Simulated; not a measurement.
FGaH2, SMILES [F][GaH2], a short molecular-dynamics run

With the program, Python API.

Run as a notebook:

```python
import dft as az
import numpy as np
```

```python
GEOMETRY = """
F    -0.48410   -0.55700    1.32410
Ga   -0.07590    0.41170   -0.20220
H    -0.93250   -0.53310   -1.22920
H     1.54800    0.61800    0.08710
"""
```

```python
mol = az.Crystal.molecule()
for line in GEOMETRY.strip().splitlines():
    symbol, *xyz = line.split()
    mol = mol.atom(symbol, [float(v) for v in xyz])

job = mol.calculation()
job = job.basis(gaussian="def2-SVP").functional("blyp")
job = job.scf(lower_state_search="off")
job = job.md("nve", timestep=0.5, steps=30, temperature=500, initial_velocities="maxwell_boltzmann", seed=4)
frames = []
job.session().plan().execute(on_event=lambda e: frames.append(e["data"]) if e["event"] == "md_step" else None)
print("t (fs)   E_pot (eV)      E_kin (eV)   T (K)   d(0-1) (A)")
for f in frames[::2]:
    xyz = np.array(f["positions_ang"])
    print(f"{f['time_fs']:6.2f} {f['lagrangian_ev']:14.5f} {f['e_kin_ev']:10.5f} {f['temperature_k']:8.1f} {np.linalg.norm(xyz[0] - xyz[1]):9.4f}")
kept = np.array([f["conserved_ev"] for f in frames])
print(f"conserved energy moves by at most {1000 * np.ptp(kept):.3f} meV")
```

    t (fs)   E_pot (eV)      E_kin (eV)   T (K)   d(0-1) (A)
      0.00   -55119.84463    0.12926    500.0    1.8533
      1.00   -55119.87669    0.16132    624.0    1.8485
      2.00   -55119.93202    0.21661    837.9    1.8430
      3.00   -55120.00761    0.29210   1129.9    1.8368
      4.00   -55120.09749    0.38186   1477.1    1.8300
      5.00   -55120.19403    0.47829   1850.1    1.8226
      6.00   -55120.28990    0.57408   2220.7    1.8147
      7.00   -55120.38012    0.66428   2569.5    1.8065
      8.00   -55120.46259    0.74675   2888.5    1.7980
      9.00   -55120.53614    0.82024   3172.8    1.7893
     10.00   -55120.59715    0.88113   3408.4    1.7806
     11.00   -55120.63809    0.92190   3566.1    1.7720
     12.00   -55120.64990    0.93359   3611.3    1.7635
     13.00   -55120.62656    0.91024   3521.0    1.7554
     14.00   -55120.56843    0.85220   3296.5    1.7478
     15.00   -55120.48237    0.76630   2964.2    1.7407
    conserved energy moves by at most 0.970 meV

Reading the output:
- The settings weren't tested for convergence.
- The trajectory is only some femtoseconds long, so its temperature is not equilibrated; where the script doesn't relax first, it starts from a rough generated geometry.
- The temperature counts the internal degrees of freedom alone.
- Wall time of the script: 17 s on 1 thread of Arm Neoverse V2, on a shared host, peak memory 0.16 GiB.

(Lines on the test bed's own set-up are left out of the output.)
